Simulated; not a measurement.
# Ra2NCl (Ba2NCl-type): the equilibrium volume, part 3 of 4

Aim: the volume at which the pressure of Ra2NCl (Ba2NCl-type) vanishes. The start comes from a prototype table, not from a measured structure.

DFT PBE, scalar-relativistic, plane waves, PAW. The steps go on from the part before.

### 6 Stepping to 33.810 Å³/atom, shape and atoms relaxed (PBE, 6×6×6 mesh)

The input, input.yaml:

```yaml
crystal:
  lattice:
    - [2.1877741215, 1.263111978, 8.1565864093]
    - [-2.1877741215, 1.263111978, 8.1565864093]
    - [0.0, -2.526223956, 8.1565864093]
  atoms:
    - { symbol: Ra, position: [0.2292073, 0.2292073, 0.2292073] }
    - { symbol: Ra, position: [0.7707927, 0.7707927, 0.7707927] }
    - { symbol: Cl, position: [0.0, 0.0, 0.0] }
    - { symbol: "N", position: [0.5, 0.5, 0.5] }
basis:
  ecutwfc: 600
  ecutrho_ratio: 5
kpoints:
  mp_grid: { grid: [6, 6, 6] }
hamiltonian:
  xc: pbe
scf:
  occupations: { method: gaussian, width: 0.05 }
output:
  forces: true
  stress: true
  eigenvalues: true
relax:
  f_tol: 0.04
  max_steps: 40
  cell: { stress_tol: 0.4, fix: [volume] }
```

Run with:

```bash
$ dft run input.yaml --threads 2 --pin off --max-ram 3072MiB --backend cpu --events-out ev --progress --plain --runs-dir out
```

Log:

```text
Warning: RAYON_NUM_THREADS=2 ignored (pool sized by the plan → 2); use --threads N
basis.fft_grid_basis auto: the FFT boxes are laid along the combinations [[1, 0, -1], [0, 1, -1], [0, 0, 1]] of the cell's own vectors, 4.376, 4.376 and 8.539 Å long. The dense box has 40×40×80 points. Along the cell's own vectors, as sized, it would have 80×80×80, 4.00 times as many. Of the 12 symmetry operations that the crystal satisfies within crystal.symmetry.tolerance (time reversal apart; of a slab, those that keep its plane) the dense box along the cell's own vectors carries 12, and the one as laid loses 8 of those. basis.fft_grid_basis: typed keeps the cell's own vectors: state it where this run's energies or levels are differenced outside the engine with another run's, or held beside a run that keeps those vectors.
Engine: dft, x86_64-unknown-linux-gnu
Pseudopotentials: kind: paw
Pseudopotential: Ra, paw, valence charge 20, recommended cutoff 540 eV (normal), Ra.paw
Pseudopotential: Cl, paw, valence charge 7, recommended cutoff 420 eV (normal), Cl.paw
Pseudopotential: N, paw, valence charge 5, recommended cutoff 420 eV (normal), N.paw
Functional definition: PBE
  parameter kappa = 0.804
  parameter beta = 0.06672455060314922
  exchange = pbe_x(kappa = kappa, mu = beta*pi^2/3)
  correlation = pbe_c(beta = beta)
Crystal: 4 atoms, lattice volume = 135.240 Å³
Basis set: ecut = 600 eV, 4473 PW (Γ), FFT grids on a1−a3, a2−a3, a3, exchange–correlation on 80×80×160 points (8 copies of the dense FFT grid, shifted against one another)
Bands: 32, of which v1, the nominal top of the filled ones, is band 26 counted from 1 (25 counted from 0)
Symmetry: 12 space group operations
Space group: R-3m (ITA 166), of the structure as read, at distance tolerance 5.1e-5 Å
k-points: 32 of 216
Non-local potential: Ra, projectors of the file, l = 0: 3, l = 1: 3, l = 2: 3, l = 3: 3
Non-local potential: Cl, projectors of the file, l = 0: 2, l = 1: 2, l = 2: 2
Non-local potential: N, projectors of the file, l = 0: 2, l = 1: 2, l = 2: 1
PAW form: soft (Blöchl's): semilocal exchange-correlation on the pseudo side does not see the compensation charge
PAW one-centre angular grid: Ra, 590 points (default); XC on 64 Gauss nodes
PAW one-centre angular grid: Cl, 110 points (default); XC on 64 Gauss nodes
PAW one-centre angular grid: N, 110 points (default); XC on 64 Gauss nodes
Initial density: superposition of atomic densities (chi_scale 0.1, normalization cell, long waves kept (reshape's long-wave potential 0.29 eV rms))
Initial wavefunctions: pseudopotential atomic-orbital guess
Functional: x = pbe(κ = 0.804, μ = 0.2195149727645171), c = pbe(β = 0.06672455060314922)
SCF iter   1: F=—  HF=-32191.802210 eV  |F-HF|=—  |Δ(HF+E_count)|=         —  Δρ=1.09e-1  dr2=8.62e1  ethr=3.10e-3  ⟨swp⟩=10.4  Hψ=5482  notcnv=0
preconditioner: auto → Kerker (q_TF=auto, 2.327 Å⁻¹)  [metal: Δε(μ)=0.009 eV  Ē_g=10.652 eV  σ=0.050 eV  W_gap=0.10  n_scr=30 (ndim 8)  ℏωp=16.9 eV  f_vac=0.001  D(μ)=8.61/eV (n_scr^D=98)]
SCF iter   2: F=—  HF=-32187.438863 eV  |F-HF|=—  |Δ(HF+E_count)|=    4.36e0  Δρ=4.20e-2  dr2=1.23e1  ethr=3.10e-3  ⟨swp⟩=3.4  Hψ=1878  notcnv=0  defer=36
preconditioner: auto → Resta (q_TF=auto, 2.327 Å⁻¹)  ε∞=3.5  [insulator: Δε(μ)=0.095 eV  Ē_g=10.728 eV  σ=0.050 eV  W_gap=0.79  n_scr=30 (ndim 8)  ℏωp=16.9 eV  f_vac=0.000  D(μ)=0.17/eV (n_scr^D=0)  ε∞_Penn≈3.5]
SCF iter   3: F=—  HF=-32186.042283 eV  |F-HF|=—  |Δ(HF+E_count)|=    1.40e0  Δρ=2.39e-2  dr2=5.42e0  ethr=3.10e-3  ⟨swp⟩=3.6  Hψ=1918  notcnv=0  defer=45
SCF iter   4: F=—  HF=-32185.135237 eV  |F-HF|=—  |Δ(HF+E_count)|=   9.07e-1  Δρ=1.61e-2  dr2=2.46e0  ethr=3.10e-3  ⟨swp⟩=3.2  Hψ=1638  notcnv=0  defer=45
SCF iter   5: F=—  HF=-32184.697756 eV  |F-HF|=—  |Δ(HF+E_count)|=   4.37e-1  Δρ=1.23e-2  dr2=1.19e0  ethr=3.10e-3  ⟨swp⟩=3.2  Hψ=1354  notcnv=0  defer=44
SCF iter   6: F=—  HF=-32184.487679 eV  |F-HF|=—  |Δ(HF+E_count)|=   2.10e-1  Δρ=8.16e-3  dr2=5.34e-1  ethr=2.29e-3  ⟨swp⟩=3.2  Hψ=1479  notcnv=0  defer=48
SCF iter   7: F=—  HF=-32184.377657 eV  |F-HF|=—  |Δ(HF+E_count)|=   1.10e-1  Δρ=4.41e-3  dr2=1.41e-1  ethr=1.03e-3  ⟨swp⟩=4.0  Hψ=1520  notcnv=0  defer=48
SCF iter   8: F=—  HF=-32184.353042 eV  |F-HF|=—  |Δ(HF+E_count)|=   2.46e-2  Δρ=2.27e-3  dr2=3.36e-2  ethr=2.71e-4  ⟨swp⟩=4.3  Hψ=1804  notcnv=0  defer=53
SCF iter   9: F=—  HF=-32184.346562 eV  |F-HF|=—  |Δ(HF+E_count)|=   6.48e-3  Δρ=1.25e-3  dr2=1.21e-2  ethr=6.47e-5  ⟨swp⟩=3.1  Hψ=1424  notcnv=0  defer=51
SCF iter  10: F=—  HF=-32184.342504 eV  |F-HF|=—  |Δ(HF+E_count)|=   4.06e-3  Δρ=1.13e-4  dr2=3.11e-5  ethr=2.33e-5  ⟨swp⟩=3.5  Hψ=1675  notcnv=0  defer=50
SCF iter  11: F=—  HF=-32184.342521 eV  |F-HF|=—  |Δ(HF+E_count)|=   1.76e-5  Δρ=4.10e-5  dr2=4.17e-6  ethr=5.99e-8  ⟨swp⟩=2.2  Hψ=1734  notcnv=0  defer=51
SCF iter  12: F=—  HF=-32184.342522 eV  |F-HF|=—  |Δ(HF+E_count)|=   8.26e-7  Δρ=1.14e-5  dr2=2.88e-7  ethr=8.02e-9  ⟨swp⟩=2.0  Hψ=1421  notcnv=0  defer=51
SCF iter  13: F=-32184.342522 eV  HF=-32184.342522 eV  |F-HF|=2.17e-8  |Δ(HF+E_count)|=   1.48e-7  Δρ=2.43e-6  dr2=1.46e-8  ethr=1.92e-10  ⟨swp⟩=15.2  Hψ=6477  notcnv=0
SCF 1 converged in 13 iterations: F = -32184.342522 eV  dr2 = 1.46e-8
relax step   1: F+E_penalty+E_count = -32184.34252248 eV  Δ(F+E_penalty+E_count) = +0.000e0 eV  max|allowed force component| = 1.580e-1 eV/Å  Δτ_max = 0.0000 Å  P = -2.326 GPa  Ω = 135.240 Å³  fix = [volume]  reactions: volume -2.326 GPa  (13 SCF iters, dr2 threshold 1.00e-7 eV, accepted)
[... 13 lines left out ...]
relax step   2: F+E_penalty+E_count = -32184.31371677 eV  Δ(F+E_penalty+E_count) = +2.881e-2 eV  max|allowed force component| = 4.916e-1 eV/Å  Δτ_max = 0.0748 Å  P = -2.867 GPa  Ω = 135.240 Å³  energy of the carried Pulay correction = -1.763e-18 eV  fix = [volume]  (7 SCF iters, dr2 threshold 4.00e-7 eV, rejected (line search))
[... 13 lines left out ...]
relax step   3: F+E_penalty+E_count = -32184.34559078 eV  Δ(F+E_penalty+E_count) = -3.068e-3 eV  max|allowed force component| = 8.737e-3 eV/Å  Δτ_max = 0.0180 Å  P = -2.459 GPa  Ω = 135.240 Å³  energy of the carried Pulay correction = +8.815e-19 eV  fix = [volume]  reactions: volume -2.459 GPa  (9 SCF iters, accepted)
[... 8 lines left out ...]
relax step   4: F+E_penalty+E_count = -32184.34559104 eV  Δ(F+E_penalty+E_count) = -2.628e-7 eV  max|allowed force component| = 8.671e-3 eV/Å  Δτ_max = 0.0000 Å  P = -2.459 GPa  Ω = 135.240 Å³  fix = [volume]  reactions: volume -2.459 GPa  stress off target by 4.09e-2 GPa on what of the cell is left free  SCF on the basis re-selected at this cell (its energy is not comparable with the rows above)  (3 SCF iters)
basis re-selected at this cell: Δ(F+E_penalty+E_count) = -2.628e-7 eV, ΔP = -0.000 GPa vs the last step (what re-selecting the basis moved, of the pressure what is left beyond the Pulay correction that the steps carried, after the strain that the cell walked since its last selection, with what the two solves' SCF thresholds leave and, on support functions, any second-order correction that the steps lacked; it is no measure of the basis error at this ecutwfc). This SCF's stress stands 4.09e-2 GPa from its target on what of the cell is left free (relax.cell.stress_tol is 4.00e-1 GPa) and its largest allowed force component is 8.67e-3 eV/Å (relax.f_tol is 4.00e-2 eV/Å): within both
SCF converged after 3 iterations
Free energy (F): -32184.345591 eV
Harris-Foulkes:  -32184.345591 eV  (|F-HF|=1.27e-9)
Internal energy: -32184.345591 eV  (E = F + TS)
E sigma→0 (E₀):  -32184.345591 eV
Fermi energy:    8.729712 eV
--- Per-component energies (eV) ---
  E_band       = -1159.402111
  E_kinetic    = 935.801093
  E_local      = -6938.217063  (includes V_loc(G=0)·N_el)
  E_nonlocal   = 1044.620621
  E_hartree    = 2622.426439
  E_xc         = -1363.995411
  E_vxc        = -587.861513  (∫ρ·V_xc dr)
  E_paw        = -23642.187192  (= ΣΔE_a)
  E_vpaw       = -858.598211  (= ΣTr[D̂ρ^β])
  E_aug_tail   = 0.000464  (compensation charges beyond the density's cutoff)
  E_ewald      = -4842.794543
  E_smearing   = -0.000000  (= −TS)
  E_closure    = -0.000000  (closes the sum)
  Σ components = -32184.345591   (vs F -32184.345591, Δ=0.00e0)
--- Forces (eV/Å), atoms counted from 1 ---
  atom   1  Ra     0.00000000     0.00000000     0.00867064
  atom   2  Ra    -0.00000000    -0.00000000    -0.00867064
  atom   3  Cl    -0.00000000     0.00000000    -0.00000000
  atom   4  N      0.00000000     0.00000000    -0.00000000
  max |Σ_I F_I| component: 2.10e-29 eV/Å
--- Stress (GPa, compression-positive) ---
       -2.438980       0.000000      -0.000000
        0.000000      -2.438980      -0.000000
       -0.000000      -0.000000      -2.500347
  P = ⅓ Tr σ = -2.4594 GPa (-24.594 kbar)
--- Band table (eV; the first three rows and the last of 32) ---
  k-point 0: bands = ["-54.9032", "-54.9032", "-54.9000", "-54.9000", "-54.8996", "-54.8996", "-54.8894", "-54.8894", "-54.8893", "-54.8893", "-20.9532", "-20.8736", "-7.3049", "-3.9170", "-2.4528", "-2.4528", "-2.4307", "-2.3243", "-2.3243", "-1.4267", "4.1268", "4.7921", "4.7921", "7.1672", "7.8373", "7.8373", "9.0241", "11.2882", "11.5973", "11.8621", "11.8621", "13.2540"]
[... 3 lines left out ...]
--- Relaxed structure (3 steps of the walk, 2 accepted, 1 SCFs on fresh bases) ---
  F+E_penalty+E_count = -32184.34559104 eV   max|allowed force component| = 8.671e-3 eV/Å   (the final SCF, on the basis selected at the relaxed cell)
  cell:  # Å, volume = 135.2396 Å³
    - [2.1864265635074283, 1.2623339650043626, 8.166643788546983]
    - [-2.1864265635074283, 1.2623339650043626, 8.166643788546983]
    - [1.700781385133434e-33, -2.5246679300087265, 8.166643788546983]
  atoms:
    - { symbol: Ra, position: [0.22994260856160048, 0.22994260856160048, 0.2299426085616005] }
    - { symbol: Ra, position: [0.7700573914383997, 0.7700573914383997, 0.7700573914383996] }
    - { symbol: Cl, position: [-4.961484251202735e-36, 5.1254561976954456e-36, 8.198597324635551e-38] }
    - { symbol: N, position: [0.5, 0.5, 0.5000000000000001] }
```

It took 20 s on 2 threads of AMD EPYC 9R14 (Zen 4), shared host; peak memory 0.86 GiB.

How the relaxation went:

| step | energy from step 1 (meV/atom) | largest force component (eV/Å) | pressure (GPa) | volume (Å³/atom) |
| --- | --- | --- | --- | --- |
| 1 | 0.0 | 0.158 | -2.33 | 33.810 |
| 2 | 7.2 | 0.492 | -2.87 | 33.810 |
| 3 | -0.8 | 0.009 | -2.46 | 33.810 |
| 4 | -0.8 | 0.009 | -2.46 | 33.810 |

Step 1 is the start. Step 2 was tried and not accepted. Step 4 repeats the geometry before it on a plane-wave basis chosen anew for the final cell, which leaves the energy as it was.

Result: volume 33.810 Å³/atom, pressure -2.46 GPa, mesh gap 0.59 eV.

### 7 Next volume: 32.119 Å³/atom, shape and atoms relaxed (PBE, 6×6×6 mesh)

The input, input.yaml:

```yaml
crystal:
  lattice:
    - [2.1493613257, 1.24093434, 8.0281993517]
    - [-2.1493613257, 1.24093434, 8.0281993517]
    - [0.0, -2.4818686799, 8.0281993517]
  atoms:
    - { symbol: Ra, position: [0.2299426086, 0.2299426086, 0.2299426086] }
    - { symbol: Ra, position: [0.7700573914, 0.7700573914, 0.7700573914] }
    - { symbol: Cl, position: [0.0, 0.0, 0.0] }
    - { symbol: "N", position: [0.5, 0.5, 0.5] }
basis:
  ecutwfc: 600
  ecutrho_ratio: 5
kpoints:
  mp_grid: { grid: [6, 6, 6] }
hamiltonian:
  xc: pbe
scf:
  occupations: { method: gaussian, width: 0.05 }
output:
  forces: true
  stress: true
  eigenvalues: true
relax:
  f_tol: 0.04
  max_steps: 40
  cell: { stress_tol: 0.4, fix: [volume] }
```

Run with:

```bash
$ dft run input.yaml --threads 2 --pin off --max-ram 3072MiB --backend cpu --events-out ev --progress --plain --runs-dir out
```

Log:

```text
Warning: RAYON_NUM_THREADS=2 ignored (pool sized by the plan → 2); use --threads N
basis.fft_grid_basis auto: the FFT boxes are laid along the combinations [[1, 0, -1], [0, 1, -1], [0, 0, 1]] of the cell's own vectors, 4.299, 4.299 and 8.403 Å long. The dense box has 40×40×80 points. Along the cell's own vectors, as sized, it would have 80×80×80, 4.00 times as many. Of the 12 symmetry operations that the crystal satisfies within crystal.symmetry.tolerance (time reversal apart; of a slab, those that keep its plane) the dense box along the cell's own vectors carries 12, and the one as laid loses 8 of those. basis.fft_grid_basis: typed keeps the cell's own vectors: state it where this run's energies or levels are differenced outside the engine with another run's, or held beside a run that keeps those vectors.
[... 10 set-up lines as earlier in the session ...]
Crystal: 4 atoms, lattice volume = 128.478 Å³
Basis set: ecut = 600 eV, 4287 PW (Γ), FFT grids on a1−a3, a2−a3, a3, exchange–correlation on 80×80×160 points (8 copies of the dense FFT grid, shifted against one another)
Bands: 32, of which v1, the nominal top of the filled ones, is band 26 counted from 1 (25 counted from 0)
[... 1 set-up line as earlier in the session ...]
Space group: R-3m (ITA 166), of the structure as read, at distance tolerance 5.0e-5 Å
k-points: 32 of 216
[... 7 set-up lines as earlier in the session ...]
Initial density: superposition of atomic densities (chi_scale 0.1, normalization cell, long waves kept (reshape's long-wave potential 0.27 eV rms))
[... 2 set-up lines as earlier in the session ...]
SCF iter   1: F=—  HF=-32191.808768 eV  |F-HF|=—  |Δ(HF+E_count)|=         —  Δρ=1.07e-1  dr2=7.85e1  ethr=3.10e-3  ⟨swp⟩=10.1  Hψ=5404  notcnv=0
preconditioner: auto → Kerker (q_TF=auto, 2.347 Å⁻¹)  [metal: Δε(μ)=0.019 eV  Ē_g=10.748 eV  σ=0.050 eV  W_gap=0.21  n_scr=28 (ndim 8)  ℏωp=17.3 eV  f_vac=0.000  D(μ)=7.42/eV (n_scr^D=68)]
SCF iter   2: F=—  HF=-32187.895550 eV  |F-HF|=—  |Δ(HF+E_count)|=    3.91e0  Δρ=4.66e-2  dr2=1.39e1  ethr=3.10e-3  ⟨swp⟩=3.4  Hψ=1865  notcnv=0  defer=35
preconditioner: auto → Resta (q_TF=auto, 2.347 Å⁻¹)  ε∞=3.6  [insulator: Δε(μ)=0.110 eV  Ē_g=10.810 eV  σ=0.050 eV  W_gap=0.86  n_scr=28 (ndim 8)  ℏωp=17.3 eV  f_vac=0.000  D(μ)=0.12/eV (n_scr^D=0)  ε∞_Penn≈3.6]
SCF iter   3: F=—  HF=-32186.363631 eV  |F-HF|=—  |Δ(HF+E_count)|=    1.53e0  Δρ=2.72e-2  dr2=6.24e0  ethr=3.10e-3  ⟨swp⟩=3.7  Hψ=1941  notcnv=0  defer=42
SCF iter   4: F=—  HF=-32185.405730 eV  |F-HF|=—  |Δ(HF+E_count)|=   9.58e-1  Δρ=1.88e-2  dr2=3.10e0  ethr=3.10e-3  ⟨swp⟩=3.1  Hψ=1610  notcnv=0  defer=44
SCF iter   5: F=—  HF=-32184.884184 eV  |F-HF|=—  |Δ(HF+E_count)|=   5.22e-1  Δρ=1.43e-2  dr2=1.51e0  ethr=3.10e-3  ⟨swp⟩=3.1  Hψ=1439  notcnv=0  defer=44
SCF iter   6: F=—  HF=-32184.604041 eV  |F-HF|=—  |Δ(HF+E_count)|=   2.80e-1  Δρ=9.52e-3  dr2=6.67e-1  ethr=2.91e-3  ⟨swp⟩=3.2  Hψ=1457  notcnv=0  defer=48
SCF iter   7: F=—  HF=-32184.464109 eV  |F-HF|=—  |Δ(HF+E_count)|=   1.40e-1  Δρ=5.04e-3  dr2=1.77e-1  ethr=1.28e-3  ⟨swp⟩=4.1  Hψ=1618  notcnv=0  defer=47
SCF iter   8: F=—  HF=-32184.431585 eV  |F-HF|=—  |Δ(HF+E_count)|=   3.25e-2  Δρ=2.63e-3  dr2=4.19e-2  ethr=3.41e-4  ⟨swp⟩=4.1  Hψ=1708  notcnv=0  defer=51
SCF iter   9: F=—  HF=-32184.421827 eV  |F-HF|=—  |Δ(HF+E_count)|=   9.76e-3  Δρ=1.14e-3  dr2=9.16e-3  ethr=8.06e-5  ⟨swp⟩=3.5  Hψ=1481  notcnv=0  defer=51
SCF iter  10: F=—  HF=-32184.418880 eV  |F-HF|=—  |Δ(HF+E_count)|=   2.95e-3  Δρ=1.20e-4  dr2=3.35e-5  ethr=1.76e-5  ⟨swp⟩=3.4  Hψ=1621  notcnv=0  defer=51
SCF iter  11: F=—  HF=-32184.418896 eV  |F-HF|=—  |Δ(HF+E_count)|=   1.53e-5  Δρ=3.90e-5  dr2=2.49e-6  ethr=6.45e-8  ⟨swp⟩=2.3  Hψ=2119  notcnv=0  defer=49
SCF iter  12: F=—  HF=-32184.418896 eV  |F-HF|=—  |Δ(HF+E_count)|=   6.90e-7  Δρ=9.92e-6  dr2=1.91e-7  ethr=4.79e-9  ⟨swp⟩=2.0  Hψ=1423  notcnv=0  defer=49
SCF iter  13: F=-32184.418896 eV  HF=-32184.418896 eV  |F-HF|=1.74e-8  |Δ(HF+E_count)|=   1.31e-7  Δρ=2.17e-6  dr2=1.05e-8  ethr=1.92e-10  ⟨swp⟩=15.0  Hψ=6558  notcnv=0
SCF 1 converged in 13 iterations: F = -32184.418896 eV  dr2 = 1.05e-8
relax step   1: F+E_penalty+E_count = -32184.41889648 eV  Δ(F+E_penalty+E_count) = +0.000e0 eV  max|allowed force component| = 1.680e-1 eV/Å  Δτ_max = 0.0000 Å  P = -0.939 GPa  Ω = 128.478 Å³  fix = [volume]  reactions: volume -0.939 GPa  (13 SCF iters, dr2 threshold 1.00e-7 eV, accepted)
[... 13 lines left out ...]
relax step   2: F+E_penalty+E_count = -32184.38294999 eV  Δ(F+E_penalty+E_count) = +3.595e-2 eV  max|allowed force component| = 5.759e-1 eV/Å  Δτ_max = 0.0781 Å  P = -1.556 GPa  Ω = 128.478 Å³  energy of the carried Pulay correction = -4.289e-19 eV  fix = [volume]  (7 SCF iters, dr2 threshold 4.00e-7 eV, rejected (line search))
[... 11 lines left out ...]
relax step   3: F+E_penalty+E_count = -32184.42204972 eV  Δ(F+E_penalty+E_count) = -3.153e-3 eV  max|allowed force component| = 9.178e-3 eV/Å  Δτ_max = 0.0175 Å  P = -1.080 GPa  Ω = 128.478 Å³  energy of the carried Pulay correction = -4.289e-19 eV  fix = [volume]  reactions: volume -1.080 GPa  (8 SCF iters, accepted)
[... 8 lines left out ...]
relax step   4: F+E_penalty+E_count = -32184.42204956 eV  Δ(F+E_penalty+E_count) = +1.634e-7 eV  max|allowed force component| = 9.130e-3 eV/Å  Δτ_max = 0.0000 Å  P = -1.080 GPa  Ω = 128.478 Å³  fix = [volume]  reactions: volume -1.080 GPa  stress off target by 3.89e-2 GPa on what of the cell is left free  SCF on the basis re-selected at this cell (its energy is not comparable with the rows above)  (3 SCF iters)
basis re-selected at this cell: Δ(F+E_penalty+E_count) = +1.634e-7 eV, ΔP = +0.000 GPa vs the last step (what re-selecting the basis moved, of the pressure what is left beyond the Pulay correction that the steps carried, after the strain that the cell walked since its last selection, with what the two solves' SCF thresholds leave and, on support functions, any second-order correction that the steps lacked; it is no measure of the basis error at this ecutwfc). This SCF's stress stands 3.89e-2 GPa from its target on what of the cell is left free (relax.cell.stress_tol is 4.00e-1 GPa) and its largest allowed force component is 9.13e-3 eV/Å (relax.f_tol is 4.00e-2 eV/Å): within both
SCF converged after 3 iterations
Free energy (F): -32184.422050 eV
Harris-Foulkes:  -32184.422050 eV  (|F-HF|=5.24e-10)
Internal energy: -32184.422050 eV  (E = F + TS)
E sigma→0 (E₀):  -32184.422050 eV
Fermi energy:    9.406500 eV
--- Per-component energies (eV) ---
  E_band       = -1125.352658
  E_kinetic    = 938.177359
  E_local      = -6774.986972  (includes V_loc(G=0)·N_el)
  E_nonlocal   = 1044.926893
  E_hartree    = 2557.225604
  E_xc         = -1364.943488
  E_vxc        = -589.161259  (∫ρ·V_xc dr)
  E_paw        = -23642.330519  (= ΣΔE_a)
  E_vpaw       = -858.758628  (= ΣTr[D̂ρ^β])
  E_aug_tail   = 0.000468  (compensation charges beyond the density's cutoff)
  E_ewald      = -4942.491394
  E_smearing   = -0.000000  (= −TS)
  E_closure    = -0.000000  (closes the sum)
  Σ components = -32184.422050   (vs F -32184.422050, Δ=0.00e0)
--- Forces (eV/Å), atoms counted from 1 ---
  atom   1  Ra     0.00000000     0.00000000     0.00912992
  atom   2  Ra    -0.00000000    -0.00000000    -0.00912992
  atom   3  Cl     0.00000000     0.00000000     0.00000000
  atom   4  N     -0.00000000    -0.00000000     0.00000000
  max |Σ_I F_I| component: 1.73e-18 eV/Å
--- Stress (GPa, compression-positive) ---
       -1.060793       0.000000       0.000000
        0.000000      -1.060793      -0.000000
        0.000000      -0.000000      -1.119119
  P = ⅓ Tr σ = -1.0802 GPa (-10.802 kbar)
--- Band table (eV; the first three rows and the last of 32) ---
  k-point 0: bands = ["-54.1659", "-54.1659", "-54.1637", "-54.1637", "-54.1634", "-54.1634", "-54.1528", "-54.1528", "-54.1527", "-54.1527", "-20.2493", "-20.1584", "-6.8985", "-3.3790", "-1.7280", "-1.7174", "-1.7174", "-1.5863", "-1.5863", "-0.6935", "4.5824", "5.2493", "5.2493", "7.7174", "8.4120", "8.4120", "9.7499", "11.8256", "12.2792", "12.5185", "12.5185", "13.9193"]
[... 3 lines left out ...]
--- Relaxed structure (3 steps of the walk, 2 accepted, 1 SCFs on fresh bases) ---
  F+E_penalty+E_count = -32184.42204956 eV   max|allowed force component| = 9.130e-3 eV/Å   (the final SCF, on the basis selected at the relaxed cell)
  cell:  # Å, volume = 128.4777 Å³
    - [2.148224742079416, 1.2402781331360502, 8.036696724880896]
    - [-2.148224742079416, 1.2402781331360502, 8.036696724880896]
    - [1.2926837281337203e-33, -2.4805562662220475, 8.03669672488862]
  atoms:
    - { symbol: Ra, position: [0.23066901853175054, 0.23066901853175054, 0.2306690185317505] }
    - { symbol: Ra, position: [0.7693309814682495, 0.7693309814682495, 0.7693309814682495] }
    - { symbol: Cl, position: [-2.118964444063028e-31, -2.119015780120432e-31, 4.237985222005014e-31] }
    - { symbol: N, position: [0.5000000000000001, 0.5000000000000001, 0.5] }
```

It took 19 s on 2 threads of AMD EPYC 9R14 (Zen 4), shared host; peak memory 0.84 GiB.

Relaxation path:

| step | energy from step 1 (meV/atom) | largest force component (eV/Å) | pressure (GPa) | volume (Å³/atom) |
| --- | --- | --- | --- | --- |
| 1 | 0.0 | 0.168 | -0.94 | 32.119 |
| 2 | 9.0 | 0.576 | -1.56 | 32.119 |
| 3 | -0.8 | 0.009 | -1.08 | 32.119 |
| 4 | -0.8 | 0.009 | -1.08 | 32.119 |

Step 1 is the start. Step 2 was tried and not accepted. Step 4 repeats the geometry before it on a plane-wave basis chosen anew for the final cell, which leaves the energy as it was. The run keeps the 12 symmetry operations that it found, so it can't reach a distortion that breaks them.

This gives: volume 32.119 Å³/atom, pressure -1.08 GPa, gap on the mesh 0.69 eV.

[end of part 3 of 4]
